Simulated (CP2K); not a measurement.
**InBr3 (indium tribromide) at PM6**

What is the energy difference between two shapes of InBr3 (indium tribromide) at PM6? 

The calculation is run with CP2K 2026.2.

**1. The molecule**

The species is InBr3 (4 atoms), meant as a singlet with charge 0. As SMILES, `[Br][In]([Br])[Br]`. Geometry: a GFN2-xTB relaxation, a rough one for these elements and not checked as a minimum.

Bond lengths: Br1–In2 2.492 Å, In2–Br3 2.490 Å, In2–Br4 2.491 Å. Angles: Br1–In2–Br3 120.0°, Br1–In2–Br4 120.0°, Br3–In2–Br4 120.0°.

**2. A single-point energy at PM6**

mol.inp reads:

```
&GLOBAL
   PROJECT mol
   RUN_TYPE ENERGY
   PRINT_LEVEL MEDIUM
&END GLOBAL
&FORCE_EVAL
   METHOD Quickstep
   &DFT
      &QS
         METHOD PM6
         EPS_DEFAULT 1.0E-10
         &SE
            &COULOMB
               CUTOFF [angstrom] 50
               RC_RANGE [angstrom] 0
            &END COULOMB
            &EXCHANGE
               CUTOFF [angstrom] 50
               RC_RANGE [angstrom] 0
            &END EXCHANGE
         &END SE
      &END QS
      &POISSON
         PERIODIC NONE
         POISSON_SOLVER ANALYTIC
      &END POISSON
      # self-consistent field
      &SCF
         SCF_GUESS ATOMIC
         EPS_SCF 1.0E-07
         MAX_SCF 50
         &OT
            MINIMIZER DIIS
            PRECONDITIONER FULL_ALL
         &END OT
         &OUTER_SCF
            EPS_SCF 1.0E-07
            MAX_SCF 5
         &END OUTER_SCF
      &END SCF
      # extra output
      &PRINT
         &MOMENTS
            PERIODIC F
            REFERENCE COM
            MAX_MOMENT 1
         &END MOMENTS
         &MO_CUBES
            NLUMO 3
            NHOMO -1
            WRITE_CUBE F
         &END MO_CUBES
         &HIRSHFELD OFF
         &END HIRSHFELD
      &END PRINT
   &END DFT
   # atoms, cell and kinds
   &SUBSYS
      &CELL
         ABC 12.9 14.2 13
         PERIODIC NONE
      &END CELL
      &COORD
         UNIT bohr
         Br     3.1705258    -0.1789760     3.4762079
         In     0.0001890    -0.0003779    -0.0005858
         Br    -2.3040486    -3.8973901    -1.2858830
         Br    -0.8666662     4.0767440    -2.1897579
      &END COORD
      &TOPOLOGY
         &CENTER_COORDINATES
         &END CENTER_COORDINATES
      &END TOPOLOGY
   &END SUBSYS
&END FORCE_EVAL
```

On the command line:

```console
OMP_NUM_THREADS=1 cp2k.psmp mol.inp > mol.out
```

Standard output:

```text
CP2K| version string:                                       CP2K version 2026.2
[...]
 GLOBAL| Method name                                                        CP2K
[...]
 GLOBAL| Run type                                                         ENERGY
[...]
                             - Atoms:                                          4
[...]
                             - Spherical basis functions:                     31
[...]
 Number of electrons:                                                         24
[...]
     1 OT DIIS     0.15E+00    0.0     0.33944418       -24.7303775265 -2.47E+01
[...]
    14 OT DIIS     0.15E+00    0.0     0.00000008       -27.2666778229 -1.26E-12
  *** SCF run converged in    14 steps ***
  Core-core repulsion energy [eV]:                            758.58250221692117
  Core Hamiltonian energy [eV]:                             -1142.33978911559029
  Two-electron integral energy [eV]:                         -716.41349966697010
  Electronic energy [eV]:                                   -1500.54653894907551
  Total energy [eV]:                                         -741.96403673215434
  Atomic reference energy [eV]:                               739.48296201308267
  Heat of formation [kcal/mol]:                               -57.21494676679796
[...]
 SE_DIPOLE| Moment [Debye]          0.00143599       0.00349487       0.00297073
 SE_DIPOLE| Derivative [a.u.]       0.00000000       0.00000000       0.00000000
 *** WARNING in qs_scf_post_se.F:140 :: Printing of MO cube files not ***
 *** implemented for Semi-Empirical method.                           ***
 ENERGY| Total FORCE_EVAL ( QS ) energy [hartree]            -27.266677822906310
[...]
```

It took 0.58 s on 1 thread of Arm Neoverse V2, shared host.

**3. The distorted shape at the same level**

qs.inp reads:

```
&GLOBAL
   PROJECT_NAME qs
   RUN_TYPE ENERGY
   PRINT_LEVEL MEDIUM
&END GLOBAL

&FORCE_EVAL
   METHOD QUICKSTEP
   &DFT
      CHARGE 0
      MULTIPLICITY 1
      &QS
         METHOD PM6
         EPS_DEFAULT 1.0E-10
         &SE
            &COULOMB
               CUTOFF [angstrom] 50
               RC_RANGE [angstrom] 0
            &END COULOMB
            &EXCHANGE
               CUTOFF [angstrom] 50
               RC_RANGE [angstrom] 0
            &END EXCHANGE
         &END SE
      &END QS
      &POISSON
         PERIODIC NONE
         POISSON_SOLVER ANALYTIC
      &END POISSON
      &SCF
         SCF_GUESS ATOMIC
         EPS_SCF 1.0E-07
         MAX_SCF 50
         &OT ON
            MINIMIZER DIIS
            PRECONDITIONER FULL_ALL
         &END OT
         &OUTER_SCF
            EPS_SCF 1.0E-07
            MAX_SCF 5
         &END OUTER_SCF
      &END SCF
      &PRINT
         &MOMENTS
            PERIODIC F
            REFERENCE COM
            MAX_MOMENT 1
         &END MOMENTS
         &MO_CUBES
            NLUMO 3
            NHOMO -1
            WRITE_CUBE F
         &END MO_CUBES
         &HIRSHFELD OFF
         &END HIRSHFELD
      &END PRINT
   &END DFT
   &SUBSYS
      &CELL
         ABC [angstrom] 12.9 14.3 13
         PERIODIC NONE
      &END CELL
      &COORD
         UNIT bohr
         Br     3.2170509    -0.1941032     3.4438501
         In     0.0447298    -0.0068654     0.0086757
         Br    -2.2505712    -3.9415397    -1.2772640
         Br    -0.8449362     4.0990408    -2.2208307
      &END COORD
      &TOPOLOGY
         &CENTER_COORDINATES
         &END CENTER_COORDINATES
      &END TOPOLOGY
   &END SUBSYS
&END FORCE_EVAL
```

On the command line:

```console
OMP_NUM_THREADS=1 cp2k.psmp qs.inp > qs.out
```

Standard output:

```text
CP2K| version string:                                       CP2K version 2026.2
[...]
 GLOBAL| Method name                                                        CP2K
[...]
 GLOBAL| Run type                                                         ENERGY
[...]
                             - Atoms:                                          4
[...]
                             - Spherical basis functions:                     31
[...]
 Number of electrons:                                                         24
[...]
     1 OT DIIS     0.15E+00    0.0     0.33941211       -24.7324806064 -2.47E+01
[...]
    15 OT DIIS     0.15E+00    0.0     0.00000006       -27.2662303730 -5.56E-12
  *** SCF run converged in    15 steps ***
  Core-core repulsion energy [eV]:                            756.53029781673945
  Core Hamiltonian energy [eV]:                             -1142.22275182793396
  Two-electron integral energy [eV]:                         -712.51881397703994
  Electronic energy [eV]:                                   -1498.48215881645388
  Total energy [eV]:                                         -741.95186099971443
  Atomic reference energy [eV]:                               739.48296201308267
  Heat of formation [kcal/mol]:                               -56.93416768423373
[...]
 SE_DIPOLE| Moment [Debye]         -0.07536267       0.01609725      -0.13538336
 SE_DIPOLE| Derivative [a.u.]       0.00000000       0.00000000       0.00000000
 *** WARNING in qs_scf_post_se.F:140 :: Printing of MO cube files not ***
 *** implemented for Semi-Empirical method.                           ***
 ENERGY| Total FORCE_EVAL ( QS ) energy [hartree]            -27.266230372952862
[...]
```

It took 0.58 s on 1 thread of Arm Neoverse V2, shared host.

**4. Results**

Level: PM6.

| quantity | value |
| --- | --- |
| first shape: total energy | -27.26668 Eh |
| first shape: dipole moment | 0.00 D |
| first shape: heat of formation | -57.2 kcal/mol |
| distorted shape: total energy | -27.26623 Eh |
| distorted shape: dipole moment | 0.16 D |
| distorted shape: heat of formation | -56.9 kcal/mol |
| energy change with the atoms displaced | 0.012 eV |

In words: With the atoms displaced the energy rises by 0.01 eV (0.3 kcal/mol). The first shape isn't relaxed at this level, so the change isn't measured from a minimum.
